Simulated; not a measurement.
# Sc2GaN: one candidate of a structure search, part 3 of 4

Aim: relax a trial structure of Sc2GaN and see where it ends.

DFT PBE, scalar-relativistic, plane waves, PAW. The steps go on from the part before.

**6. Relaxation on the finer mesh**

The end of the coarse run is made exact in the group found at a tolerance of 0.06 Å and reduced to its primitive cell.

The input, input.yaml:

```yaml
crystal:
  lattice:
    - [2.8888515187, -3.7430229064, 0.0]
    - [2.8888515187, 3.7430229064, 0.0]
    - [0.0, 0.0, 4.0509281085]
  atoms:
    - { symbol: Sc, position: [0.7317934669, 0.2682065331, 0.5] }
    - { symbol: Sc, position: [0.2682065331, 0.7317934669, 0.5] }
    - { symbol: Ga, position: [0.0, 0.0, 0.0] }
    - { symbol: "N", position: [0.0, 0.0, 0.5] }
basis:
  ecutwfc: 420
kpoints:
  mp_grid: { grid: [10, 10, 12] }
hamiltonian:
  xc: pbe
scf:
  occupations: { method: gaussian, width: 0.1 }
output:
  forces: true
  stress: true
  eigenvalues: true
relax:
  adjacent_minimum: "off"
  f_tol: 0.01
  max_steps: 80
  cell: { stress_tol: 0.05 }
```

Started as:

```sh
> dft run input.yaml --threads 1 --pin off --max-ram 2560MiB --backend cpu --events-out ev --progress --plain --runs-dir out
```

Output:

```text
Warning: RAYON_NUM_THREADS=1 ignored (pool sized by the plan → 1); use --threads N
[... 10 set-up lines as earlier in the session ...]
Crystal: 4 atoms, lattice volume = 87.606 Å³
Basis set: ecut = 420 eV, 1721 PW (Γ), exchange–correlation on 64×64×60 points (8 copies of the dense FFT grid, shifted against one another)
Bands: 24, of which v1, the nominal top of the filled ones, is band 20 counted from 1 (19 counted from 0)
[... 1 set-up line as earlier in the session ...]
Space group: Cmmm (ITA 65), of the structure as read, at distance tolerance 4.4e-5 Å
k-points: 217 of 1200
[... 10 set-up lines as earlier in the session ...]
SCF iter   1: F=—  HF=-8438.057762 eV  |F-HF|=—  |Δ(HF+E_count)|=         —  Δρ=6.03e-3  dr2=2.31e-2  ethr=1.77e-3  ⟨swp⟩=4.2  Hψ=21803  notcnv=0
preconditioner: auto → Kerker (q_TF=auto, 2.394 Å⁻¹)  [metal: Δε(μ)=0.006 eV  Ē_g=10.075 eV  σ=0.100 eV  W_gap=0.03  n_scr=22 (ndim 8)  ℏωp=19.4 eV  f_vac=0.000  D(μ)=3.49/eV (n_scr^D=26)]
SCF iter   2: F=—  HF=-8438.056805 eV  |F-HF|=—  |Δ(HF+E_count)|=   9.57e-4  Δρ=3.60e-3  dr2=9.03e-3  ethr=5.78e-5  ⟨swp⟩=1.3  Hψ=7080  notcnv=0
SCF iter   3: F=—  HF=-8438.057731 eV  |F-HF|=—  |Δ(HF+E_count)|=   9.26e-4  Δρ=1.98e-3  dr2=4.85e-3  ethr=2.26e-5  ⟨swp⟩=2.0  Hψ=6510  notcnv=0
SCF iter   4: F=—  HF=-8438.057132 eV  |F-HF|=—  |Δ(HF+E_count)|=   5.99e-4  Δρ=4.74e-4  dr2=2.77e-4  ethr=1.21e-5  ⟨swp⟩=2.0  Hψ=6460  notcnv=0
SCF iter   5: F=—  HF=-8438.057160 eV  |F-HF|=—  |Δ(HF+E_count)|=   2.82e-5  Δρ=1.53e-4  dr2=2.82e-5  ethr=6.92e-7  ⟨swp⟩=2.4  Hψ=7202  notcnv=0
SCF iter   6: F=—  HF=-8438.057248 eV  |F-HF|=—  |Δ(HF+E_count)|=   8.85e-5  Δρ=7.47e-5  dr2=6.69e-6  ethr=7.05e-8  ⟨swp⟩=2.0  Hψ=7841  notcnv=0
SCF iter   7: F=—  HF=-8438.057246 eV  |F-HF|=—  |Δ(HF+E_count)|=   1.90e-6  Δρ=3.72e-5  dr2=1.43e-6  ethr=1.67e-8  ⟨swp⟩=2.0  Hψ=7789  notcnv=0
SCF iter   8: F=—  HF=-8438.057246 eV  |F-HF|=—  |Δ(HF+E_count)|=   4.67e-7  Δρ=1.26e-5  dr2=2.62e-7  ethr=3.58e-9  ⟨swp⟩=2.1  Hψ=7369  notcnv=0
SCF iter   9: F=-8438.057246 eV  HF=-8438.057246 eV  |F-HF|=2.61e-9  |Δ(HF+E_count)|=   1.79e-8  Δρ=3.88e-6  dr2=1.77e-8  ethr=2.50e-10  ⟨swp⟩=4.1  Hψ=16042  notcnv=0
the search or the solves at the SCF's close seem to have found levels that the self-consistency loop had missed (the run counts 1). By its estimate they hold under 1e-12 electrons; where the run keeps them, the occupations were computed again with them
SCF 1 converged in 9 iterations: F = -8438.057246 eV  dr2 = 1.77e-8
relax step   1: F+E_penalty+E_count = -8438.05724599 eV  Δ(F+E_penalty+E_count) = +0.000e0 eV  max|allowed force component| = 1.566e-1 eV/Å  Δτ_max = 0.0000 Å  P = -0.386 GPa  Ω = 87.606 Å³  (9 SCF iters, dr2 threshold 1.00e-7 eV, accepted)
Crystal: 4 atoms, lattice volume = 86.362 Å³
Basis set: ecut = 420 eV, 1705 PW (Γ), exchange–correlation on 64×64×60 points (8 copies of the dense FFT grid, shifted against one another)
[... 2 set-up lines as earlier in the session ...]
iter 1 solved again at ethr=2.20e-5 eV; its pass at ethr=3.10e-3 eV (dr2=8.80e-3 eV) is discarded
SCF iter   1: F=—  HF=-8438.067210 eV  |F-HF|=—  |Δ(HF+E_count)|=         —  Δρ=2.40e-3  dr2=8.82e-3  ethr=2.20e-5  ⟨swp⟩=1.0  Hψ=29101  notcnv=0
preconditioner: auto → Kerker (q_TF=auto, 2.400 Å⁻¹)  [metal: Δε(μ)=0.002 eV  Ē_g=10.043 eV  σ=0.100 eV  W_gap=0.01  n_scr=22 (ndim 8)  ℏωp=19.6 eV  f_vac=0.000  D(μ)=3.49/eV (n_scr^D=26)]
SCF iter   2: F=—  HF=-8438.066013 eV  |F-HF|=—  |Δ(HF+E_count)|=   1.20e-3  Δρ=1.24e-3  dr2=1.59e-3  ethr=2.20e-5  ⟨swp⟩=2.0  Hψ=6286  notcnv=0
SCF iter   3: F=—  HF=-8438.065741 eV  |F-HF|=—  |Δ(HF+E_count)|=   2.72e-4  Δρ=5.77e-4  dr2=7.01e-4  ethr=3.96e-6  ⟨swp⟩=2.0  Hψ=6184  notcnv=0
SCF iter   4: F=—  HF=-8438.065604 eV  |F-HF|=—  |Δ(HF+E_count)|=   1.37e-4  Δρ=1.28e-4  dr2=2.00e-5  ethr=1.75e-6  ⟨swp⟩=2.0  Hψ=6372  notcnv=0
SCF iter   5: F=—  HF=-8438.065656 eV  |F-HF|=—  |Δ(HF+E_count)|=   5.21e-5  Δρ=5.08e-5  dr2=4.00e-6  ethr=5.01e-8  ⟨swp⟩=2.6  Hψ=7479  notcnv=0
SCF iter   6: F=—  HF=-8438.065656 eV  |F-HF|=—  |Δ(HF+E_count)|=   2.21e-7  Δρ=2.17e-5  dr2=5.53e-7  ethr=1.00e-8  ⟨swp⟩=2.0  Hψ=7605  notcnv=0
SCF iter   7: F=-8438.065656 eV  HF=-8438.065656 eV  |F-HF|=2.42e-7  |Δ(HF+E_count)|=   8.83e-8  Δρ=1.35e-5  dr2=1.30e-7  ethr=1.00e-9  ⟨swp⟩=5.6  Hψ=21055  notcnv=0
SCF 2 converged in 7 iterations: F = -8438.065656 eV  dr2 = 1.30e-7
relax step   2: F+E_penalty+E_count = -8438.06565591 eV  Δ(F+E_penalty+E_count) = -8.410e-3 eV  max|allowed force component| = 7.444e-2 eV/Å  Δτ_max = 0.0185 Å  P = -0.239 GPa  Ω = 86.362 Å³  energy of the carried Pulay correction = +1.028e-3 eV  (7 SCF iters, dr2 threshold 4.00e-7 eV, accepted)
Crystal: 4 atoms, lattice volume = 84.264 Å³
Basis set: ecut = 420 eV, 1665 PW (Γ), exchange–correlation on 64×64×60 points (8 copies of the dense FFT grid, shifted against one another)
iter 1 solved again at ethr=3.08e-5 eV; its pass at ethr=3.10e-3 eV (dr2=1.23e-2 eV) is discarded
SCF iter   1: F=—  HF=-8438.080686 eV  |F-HF|=—  |Δ(HF+E_count)|=         —  Δρ=2.64e-3  dr2=1.23e-2  ethr=3.08e-5  ⟨swp⟩=1.0  Hψ=31915  notcnv=0
preconditioner: auto → Kerker (q_TF=auto, 2.410 Å⁻¹)  [metal: Δε(μ)=0.003 eV  Ē_g=10.102 eV  σ=0.100 eV  W_gap=0.02  n_scr=22 (ndim 8)  ℏωp=19.8 eV  f_vac=0.000  D(μ)=3.49/eV (n_scr^D=26)]
SCF iter   2: F=—  HF=-8438.078877 eV  |F-HF|=—  |Δ(HF+E_count)|=   1.81e-3  Δρ=1.48e-3  dr2=2.16e-3  ethr=3.07e-5  ⟨swp⟩=2.0  Hψ=6243  notcnv=0
SCF iter   3: F=—  HF=-8438.078423 eV  |F-HF|=—  |Δ(HF+E_count)|=   4.54e-4  Δρ=6.86e-4  dr2=1.02e-3  ethr=5.39e-6  ⟨swp⟩=2.1  Hψ=7471  notcnv=0
SCF iter   4: F=—  HF=-8438.078209 eV  |F-HF|=—  |Δ(HF+E_count)|=   2.13e-4  Δρ=1.87e-4  dr2=6.44e-5  ethr=2.54e-6  ⟨swp⟩=2.0  Hψ=6500  notcnv=0
SCF iter   5: F=—  HF=-8438.078238 eV  |F-HF|=—  |Δ(HF+E_count)|=   2.89e-5  Δρ=8.23e-5  dr2=1.08e-5  ethr=1.61e-7  ⟨swp⟩=2.0  Hψ=7685  notcnv=0
SCF iter   6: F=—  HF=-8438.078237 eV  |F-HF|=—  |Δ(HF+E_count)|=   1.41e-6  Δρ=6.11e-5  dr2=3.72e-6  ethr=2.71e-8  ⟨swp⟩=2.0  Hψ=7802  notcnv=0
SCF iter   7: F=-8438.078235 eV  HF=-8438.078235 eV  |F-HF|=1.31e-8  |Δ(HF+E_count)|=   1.45e-6  Δρ=1.59e-5  dr2=2.54e-7  ethr=1.00e-9  ⟨swp⟩=3.6  Hψ=21874  notcnv=0
the search or the solves at the SCF's close seem to have found levels that the self-consistency loop had missed (the run counts 1). By its estimate they hold under 1e-12 electrons; where the run keeps them, the occupations were computed again with them
SCF 3 converged in 7 iterations: F = -8438.078235 eV  dr2 = 2.54e-7
relax step   3: F+E_penalty+E_count = -8438.07823524 eV  Δ(F+E_penalty+E_count) = -1.258e-2 eV  max|allowed force component| = 6.391e-2 eV/Å  Δτ_max = 0.0104 Å  P = +0.379 GPa  Ω = 84.264 Å³  energy of the carried Pulay correction = +2.794e-3 eV  (7 SCF iters, dr2 threshold 4.00e-7 eV, accepted)
Crystal: 4 atoms, lattice volume = 84.759 Å³
Basis set: ecut = 420 eV, 1673 PW (Γ), exchange–correlation on 64×64×60 points (8 copies of the dense FFT grid, shifted against one another)
iter 1 solved again at ethr=9.39e-7 eV; its pass at ethr=3.10e-3 eV (dr2=3.76e-4 eV) is discarded
SCF iter   1: F=—  HF=-8438.078667 eV  |F-HF|=—  |Δ(HF+E_count)|=         —  Δρ=5.94e-4  dr2=3.89e-4  ethr=9.39e-7  ⟨swp⟩=2.0  Hψ=30356  notcnv=0
preconditioner: auto → Kerker (q_TF=auto, 2.407 Å⁻¹)  [metal: Δε(μ)=0.004 eV  Ē_g=10.172 eV  σ=0.100 eV  W_gap=0.02  n_scr=22 (ndim 8)  ℏωp=19.8 eV  f_vac=0.000  D(μ)=3.51/eV (n_scr^D=26)]
SCF iter   2: F=—  HF=-8438.078626 eV  |F-HF|=—  |Δ(HF+E_count)|=   4.07e-5  Δρ=2.91e-4  dr2=9.50e-5  ethr=9.39e-7  ⟨swp⟩=2.0  Hψ=6530  notcnv=0
SCF iter   3: F=—  HF=-8438.078608 eV  |F-HF|=—  |Δ(HF+E_count)|=   1.84e-5  Δρ=1.48e-4  dr2=2.25e-5  ethr=2.37e-7  ⟨swp⟩=2.0  Hψ=7638  notcnv=0
SCF iter   4: F=—  HF=-8438.078604 eV  |F-HF|=—  |Δ(HF+E_count)|=   4.18e-6  Δρ=4.65e-5  dr2=2.81e-6  ethr=5.63e-8  ⟨swp⟩=2.0  Hψ=7620  notcnv=0
SCF iter   5: F=—  HF=-8438.078604 eV  |F-HF|=—  |Δ(HF+E_count)|=   1.89e-8  Δρ=1.56e-5  dr2=4.23e-7  ethr=7.03e-9  ⟨swp⟩=3.0  Hψ=9052  notcnv=0
SCF iter   6: F=-8438.078603 eV  HF=-8438.078604 eV  |F-HF|=5.04e-8  |Δ(HF+E_count)|=   1.75e-8  Δρ=6.06e-6  dr2=3.60e-8  ethr=1.00e-9  ⟨swp⟩=4.4  Hψ=18281  notcnv=0
SCF 4 converged in 6 iterations: F = -8438.078603 eV  dr2 = 3.60e-8
relax step   4: F+E_penalty+E_count = -8438.07860347 eV  Δ(F+E_penalty+E_count) = -3.682e-4 eV  max|allowed force component| = 9.727e-3 eV/Å  Δτ_max = 0.0015 Å  P = -0.036 GPa  Ω = 84.759 Å³  energy of the carried Pulay correction = +2.374e-3 eV  (6 SCF iters, dr2 threshold 4.00e-7 eV, accepted)
Crystal: 4 atoms, lattice volume = 84.744 Å³
iter 1 solved again at ethr=4.02e-8 eV; its pass at ethr=3.10e-3 eV (dr2=1.61e-5 eV) is discarded
SCF iter   1: F=—  HF=-8438.078588 eV  |F-HF|=—  |Δ(HF+E_count)|=         —  Δρ=1.15e-4  dr2=1.60e-5  ethr=4.02e-8  ⟨swp⟩=1.4  Hψ=25616  notcnv=0
preconditioner: auto → Kerker (q_TF=auto, 2.407 Å⁻¹)  [metal: Δε(μ)=0.006 eV  Ē_g=10.167 eV  σ=0.100 eV  W_gap=0.03  n_scr=22 (ndim 8)  ℏωp=19.8 eV  f_vac=0.000  D(μ)=3.51/eV (n_scr^D=26)]
SCF iter   2: F=—  HF=-8438.078628 eV  |F-HF|=—  |Δ(HF+E_count)|=   3.94e-5  Δρ=4.74e-5  dr2=2.68e-6  ethr=4.00e-8  ⟨swp⟩=2.0  Hψ=6375  notcnv=0
SCF iter   3: F=—  HF=-8438.078624 eV  |F-HF|=—  |Δ(HF+E_count)|=   3.43e-6  Δρ=2.23e-5  dr2=9.61e-7  ethr=6.70e-9  ⟨swp⟩=2.1  Hψ=5997  notcnv=0
SCF iter   4: F=—  HF=-8438.078624 eV  |F-HF|=—  |Δ(HF+E_count)|=   1.94e-7  Δρ=5.90e-6  dr2=7.60e-8  ethr=2.40e-9  ⟨swp⟩=2.0  Hψ=6133  notcnv=0
SCF iter   5: F=-8438.078624 eV  HF=-8438.078624 eV  |F-HF|=1.39e-9  |Δ(HF+E_count)|=   1.95e-8  Δρ=2.41e-6  dr2=5.01e-9  ethr=1.87e-11  ⟨swp⟩=3.0  Hψ=20044  notcnv=0
SCF 5 converged in 5 iterations: F = -8438.078624 eV  dr2 = 5.01e-9
relax step   5: F+E_penalty+E_count = -8438.07862420 eV  Δ(F+E_penalty+E_count) = -2.073e-5 eV  max|allowed force component| = 1.341e-5 eV/Å  Δτ_max = 0.0007 Å  P = +0.001 GPa  Ω = 84.744 Å³  energy of the carried Pulay correction = +2.387e-3 eV  (5 SCF iters, dr2 threshold 7.47e-9 eV, accepted)
Basis set: ecut = 420 eV, 1673 PW (Γ), exchange–correlation on 64×64×54 points (8 copies of the dense FFT grid, shifted against one another)
[... 1 set-up line as earlier in the session ...]
iter 1 solved again at ethr=4.67e-8 eV; its pass at ethr=3.10e-3 eV (dr2=1.87e-5 eV) is discarded
SCF iter   1: F=—  HF=-8438.076676 eV  |F-HF|=—  |Δ(HF+E_count)|=         —  Δρ=9.81e-5  dr2=1.29e-6  ethr=4.67e-8  ⟨swp⟩=3.0  Hψ=34003  notcnv=0
SCF iter   2: F=—  HF=-8438.076766 eV  |F-HF|=—  |Δ(HF+E_count)|=   9.01e-5  Δρ=5.52e-5  dr2=6.10e-7  ethr=3.22e-9  ⟨swp⟩=2.0  Hψ=7675  notcnv=0
SCF iter   3: F=—  HF=-8438.076768 eV  |F-HF|=—  |Δ(HF+E_count)|=   1.59e-6  Δρ=2.34e-5  dr2=8.55e-8  ethr=1.52e-9  ⟨swp⟩=2.5  Hψ=7617  notcnv=0
SCF iter   4: F=—  HF=-8438.076768 eV  |F-HF|=—  |Δ(HF+E_count)|=   3.11e-7  Δρ=1.23e-6  dr2=7.17e-10  ethr=2.14e-10  ⟨swp⟩=2.0  Hψ=7611  notcnv=0
SCF iter   5: F=—  HF=-8438.076768 eV  |F-HF|=—  |Δ(HF+E_count)|=   1.89e-9  Δρ=6.22e-7  dr2=5.13e-10  ethr=1.79e-12  ⟨swp⟩=2.5  Hψ=9403  notcnv=0
SCF iter   6: F=—  HF=-8438.076768 eV  |F-HF|=—  |Δ(HF+E_count)|=  2.16e-10  Δρ=4.51e-7  dr2=1.20e-10  ethr=1.28e-12  ⟨swp⟩=2.0  Hψ=7856  notcnv=0
SCF iter   7: F=-8438.076768 eV  HF=-8438.076768 eV  |F-HF|=1.82e-12  |Δ(HF+E_count)|=  2.36e-11  Δρ=9.04e-8  dr2=7.93e-12  ethr=1.00e-12  ⟨swp⟩=4.0  Hψ=16749  notcnv=0
SCF 6 converged in 7 iterations: F = -8438.076768 eV  dr2 = 7.93e-12
relax step   6: F+E_penalty+E_count = -8438.07676834 eV  Δ(F+E_penalty+E_count) = +1.856e-3 eV  max|allowed force component| = 5.457e-5 eV/Å  Δτ_max = 0.0000 Å  P = -0.027 GPa  Ω = 84.744 Å³  stress off target by 5.09e-2 GPa  SCF on the basis re-selected at this cell (its energy is not comparable with the rows above)  (7 SCF iters)
basis re-selected at this cell: Δ(F+E_penalty+E_count) = +1.856e-3 eV, ΔP = -0.028 GPa vs the last step (what re-selecting the basis moved, of the pressure what is left beyond the Pulay correction that the steps carried, after the strain that the cell walked since its last selection, with what the two solves' SCF thresholds leave and, on support functions, any second-order correction that the steps lacked; it is no measure of the basis error at this ecutwfc). The dense FFT grid was sized anew with the basis: this SCF ran on 32×32×27 points, the steps before it on 32×32×30, so part of this shift can come from that change (see relax.cell in the input reference). This SCF's stress stands 5.09e-2 GPa from its target on what of the cell is left free (relax.cell.stress_tol is 5.00e-2 GPa) and its largest allowed force component is 5.46e-5 eV/Å (relax.f_tol is 1.00e-2 eV/Å): not within both, so this SCF does not close the relaxation
Crystal: 4 atoms, lattice volume = 84.654 Å³
iter 1 solved again at ethr=7.00e-8 eV; its pass at ethr=3.10e-3 eV (dr2=2.80e-5 eV) is discarded
SCF iter   1: F=—  HF=-8438.076774 eV  |F-HF|=—  |Δ(HF+E_count)|=         —  Δρ=1.25e-4  dr2=2.82e-5  ethr=7.00e-8  ⟨swp⟩=2.1  Hψ=28826  notcnv=0
preconditioner: auto → Kerker (q_TF=auto, 2.408 Å⁻¹)  [metal: Δε(μ)=0.006 eV  Ē_g=10.166 eV  σ=0.100 eV  W_gap=0.03  n_scr=22 (ndim 8)  ℏωp=19.8 eV  f_vac=0.000  D(μ)=3.51/eV (n_scr^D=26)]
SCF iter   2: F=—  HF=-8438.076856 eV  |F-HF|=—  |Δ(HF+E_count)|=   8.14e-5  Δρ=6.42e-5  dr2=3.69e-6  ethr=7.00e-8  ⟨swp⟩=2.0  Hψ=6328  notcnv=0
SCF iter   3: F=—  HF=-8438.076853 eV  |F-HF|=—  |Δ(HF+E_count)|=   2.96e-6  Δρ=2.92e-5  dr2=1.68e-6  ethr=9.22e-9  ⟨swp⟩=2.0  Hψ=7378  notcnv=0
SCF iter   4: F=—  HF=-8438.076853 eV  |F-HF|=—  |Δ(HF+E_count)|=   3.08e-7  Δρ=7.13e-6  dr2=7.42e-8  ethr=4.19e-9  ⟨swp⟩=2.0  Hψ=6499  notcnv=0
SCF iter   5: F=—  HF=-8438.076853 eV  |F-HF|=—  |Δ(HF+E_count)|=   3.87e-9  Δρ=3.11e-6  dr2=1.42e-8  ethr=1.86e-10  ⟨swp⟩=2.0  Hψ=7718  notcnv=0
SCF iter   6: F=-8438.076853 eV  HF=-8438.076853 eV  |F-HF|=5.37e-9  |Δ(HF+E_count)|=   2.35e-9  Δρ=2.14e-6  dr2=5.49e-9  ethr=1.62e-11  ⟨swp⟩=4.0  Hψ=17414  notcnv=0
SCF 7 converged in 6 iterations: F = -8438.076853 eV  dr2 = 5.49e-9
relax step   7: F+E_penalty+E_count = -8438.07685258 eV  Δ(F+E_penalty+E_count) = -8.423e-5 eV  max|allowed force component| = 5.093e-5 eV/Å  Δτ_max = 0.0006 Å  P = -0.002 GPa  Ω = 84.654 Å³  energy of the carried Pulay correction = +7.371e-5 eV  (6 SCF iters, dr2 threshold 6.47e-9 eV, accepted)
iter 1 solved again at ethr=4.62e-8 eV; its pass at ethr=3.10e-3 eV (dr2=1.85e-5 eV) is discarded
SCF iter   1: F=—  HF=-8438.076685 eV  |F-HF|=—  |Δ(HF+E_count)|=         —  Δρ=4.41e-6  dr2=8.99e-9  ethr=4.62e-8  ⟨swp⟩=3.0  Hψ=33978  notcnv=0
preconditioner: auto → Kerker (q_TF=auto, 2.408 Å⁻¹)  [metal: Δε(μ)=0.006 eV  Ē_g=10.169 eV  σ=0.100 eV  W_gap=0.04  n_scr=22 (ndim 8)  ℏωp=19.8 eV  f_vac=0.000  D(μ)=3.51/eV (n_scr^D=26)]
SCF iter   2: F=—  HF=-8438.076769 eV  |F-HF|=—  |Δ(HF+E_count)|=   8.41e-5  Δρ=2.44e-6  dr2=2.92e-9  ethr=2.25e-11  ⟨swp⟩=2.4  Hψ=9781  notcnv=0
SCF iter   3: F=—  HF=-8438.076769 eV  |F-HF|=—  |Δ(HF+E_count)|=  8.40e-10  Δρ=1.37e-6  dr2=1.24e-9  ethr=7.29e-12  ⟨swp⟩=2.0  Hψ=6819  notcnv=0
SCF iter   4: F=—  HF=-8438.076769 eV  |F-HF|=—  |Δ(HF+E_count)|=  3.24e-10  Δρ=6.67e-7  dr2=3.81e-10  ethr=3.10e-12  ⟨swp⟩=1.1  Hψ=5233  notcnv=0
SCF iter   5: F=—  HF=-8438.076769 eV  |F-HF|=—  |Δ(HF+E_count)|=  8.37e-11  Δρ=2.16e-7  dr2=5.15e-11  ethr=1.00e-12  ⟨swp⟩=1.9  Hψ=5597  notcnv=0
SCF iter   6: F=-8438.076769 eV  HF=-8438.076769 eV  |F-HF|=3.64e-12  |Δ(HF+E_count)|=  3.64e-12  Δρ=4.10e-8  dr2=2.23e-12  ethr=1.00e-12  ⟨swp⟩=4.1  Hψ=15834  notcnv=0
SCF 8 converged in 6 iterations: F = -8438.076769 eV  dr2 = 2.23e-12
relax step   8: F+E_penalty+E_count = -8438.07676943 eV  Δ(F+E_penalty+E_count) = +8.315e-5 eV  max|allowed force component| = 4.389e-5 eV/Å  Δτ_max = 0.0000 Å  P = -0.002 GPa  Ω = 84.654 Å³  stress off target by 4.35e-3 GPa  SCF on the basis re-selected at this cell (its energy is not comparable with the rows above)  (6 SCF iters)
basis re-selected at this cell: Δ(F+E_penalty+E_count) = +8.315e-5 eV, ΔP = -0.001 GPa vs the last step (what re-selecting the basis moved, of the pressure what is left beyond the Pulay correction that the steps carried, after the strain that the cell walked since its last selection, with what the two solves' SCF thresholds leave and, on support functions, any second-order correction that the steps lacked; it is no measure of the basis error at this ecutwfc). This SCF's stress stands 4.35e-3 GPa from its target on what of the cell is left free (relax.cell.stress_tol is 5.00e-2 GPa) and its largest allowed force component is 4.39e-5 eV/Å (relax.f_tol is 1.00e-2 eV/Å): within both
SCF converged after 6 iterations
Free energy (F): -8438.076769 eV
Harris-Foulkes:  -8438.076769 eV  (|F-HF|=3.64e-12)
Internal energy: -8438.059233 eV  (E = F + TS)
E sigma→0 (E₀):  -8438.068001 eV
Entropy (-TS):   -0.017536 eV (-4.384 meV/atom)
Fermi energy:    8.182099 eV
--- Per-component energies (eV) ---
  E_band       = -429.234986
  E_kinetic    = 768.262985
  E_local      = -4454.716323  (includes V_loc(G=0)·N_el)
  E_nonlocal   = 640.090626
  E_hartree    = 1836.575670
  E_xc         = -336.843934
  E_vxc        = -391.398851  (∫ρ·V_xc dr)
  E_paw        = -4028.263499  (= ΣΔE_a)
  E_vpaw       = -664.624785  (= ΣTr[D̂ρ^β])
  E_aug_tail   = -0.000003  (compensation charges beyond the density's cutoff)
  E_ewald      = -2863.164754
  E_smearing   = -0.017536  (= −TS)
  E_closure    = -0.000000  (closes the sum)
  Σ components = -8438.076769   (vs F -8438.076769, Δ=0.00e0)
--- Forces (eV/Å), atoms counted from 1 ---
  atom   1  Sc     0.00000000     0.00004389     0.00000000
  atom   2  Sc     0.00000000    -0.00004389     0.00000000
  atom   3  Ga     0.00000000     0.00000000     0.00000000
  atom   4  N     -0.00000000     0.00000000     0.00000000
  max |Σ_I F_I| component: 6.78e-21 eV/Å
--- Stress (GPa, compression-positive) ---
       -0.004348       0.000000       0.000000
        0.000000       0.001359       0.000000
        0.000000       0.000000      -0.004219
  P = ⅓ Tr σ = -0.0024 GPa (-0.024 kbar)
--- Band table (eV; the first three rows and the last of 217) ---
  k-point 0: bands = ["-41.5083", "-41.4150", "-20.4827", "-20.2782", "-20.2316", "-20.0921", "-20.0095", "-19.8512", "-8.2896", "-6.7166", "-6.6969", "-6.6965", "-6.6905", "-5.4298", "2.5103", "3.4157", "3.5504", "3.8424", "7.3404", "8.3951", "8.4908", "9.0878", "10.0601", "10.1820"]
  k-point 1: bands = ["-41.5082", "-41.4149", "-20.4824", "-20.2778", "-20.2315", "-20.0944", "-20.0112", "-19.8511", "-8.2447", "-6.7192", "-6.6983", "-6.6969", "-6.6906", "-5.4747", "2.0602", "3.4551", "3.8727", "4.0297", "7.3889", "8.4164", "8.5269", "8.9262", "9.9966", "10.3419"]
  k-point 2: bands = ["-41.5079", "-41.4147", "-20.4817", "-20.2766", "-20.2311", "-20.1008", "-20.0159", "-19.8508", "-8.1119", "-6.7262", "-6.7032", "-6.6967", "-6.6907", "-5.6093", "1.3943", "3.5667", "3.9577", "4.7807", "7.5069", "8.4338", "8.6164", "8.6402", "9.9137", "10.3696"]
  k-point 216: bands = ["-41.4999", "-41.4199", "-20.4908", "-20.3538", "-20.1634", "-20.1143", "-20.0459", "-19.8433", "-6.9840", "-6.7526", "-6.7264", "-6.6902", "-6.6840", "-6.6701", "0.1847", "4.1944", "4.7711", "6.4729", "6.7294", "7.4107", "8.5583", "8.9072", "9.0756", "10.4995"]
--- Relaxed structure (6 steps of the walk, 6 accepted, 2 SCFs on fresh bases) ---
  F+E_penalty+E_count = -8438.07676943 eV   max|allowed force component| = 4.389e-5 eV/Å   (the final SCF, on the basis selected at the relaxed cell)
  cell:  # Å, volume = 84.6535 Å³
    - [2.856662293632057, -3.7527985594721445, 0.0]
    - [2.856662293632057, 3.7527985594721445, 0.0]
    - [0.0, 0.0, 3.9482162652908066]
  atoms:
    - { symbol: Sc, position: [0.7281458675935564, 0.2718541324064437, 0.5] }
    - { symbol: Sc, position: [0.2718541324064437, 0.7281458675935564, 0.5] }
    - { symbol: Ga, position: [1.302102893929299e-37, 1.302102893929299e-37, 0.0] }
    - { symbol: N, position: [-3.906308681787897e-37, -3.906308681787897e-37, 0.5] }
```

Run time: 7.4 min. Hardware: 1 thread of Intel Xeon at 2.50GHz (Skylake/Cascade Lake), shared host; peak memory 0.68 GiB.

The steps of the relaxation:

```
step  E - E(step 1) (eV/cell)  largest force component (eV/Å)  pressure (GPa)  volume (Å³)
   1                   0.0000                          0.1566           -0.39        87.61
   2                  -0.0084                          0.0744           -0.24        86.36
   3                  -0.0210                          0.0639            0.38        84.26
   4                  -0.0214                          0.0097           -0.04        84.76
   5                  -0.0214                          0.0000            0.00        84.74
   6                  -0.0195                          0.0001           -0.03        84.74
   7                  -0.0196                          0.0001            0.00        84.65
   8                  -0.0195                          0.0000            0.00        84.65
```

Step 1 is the start. Steps 6, 8 each repeat the geometry before them on a plane-wave basis chosen anew, so the energy can jump there without any move.

Lengths and angles in the start's conventional setting:

|  | before | after | change |
| --- | --- | --- | --- |
| a (Å) | 5.778 | 5.713 | -1.1 % |
| b (Å) | 7.486 | 7.506 | +0.3 % |
| c (Å) | 4.051 | 3.948 | -2.5 % |
| volume (Å³/atom) | 21.90 | 21.16 | -3.4 % |
| shortest distance (Å) | 2.008 | 1.974 | -1.7 % |
| space group (0.01 Å) | Cmmm | Cmmm | same |

The run keeps the 8 symmetry operations of the start, so it could not have lowered the symmetry.

(Continued in part 4 of 4.)
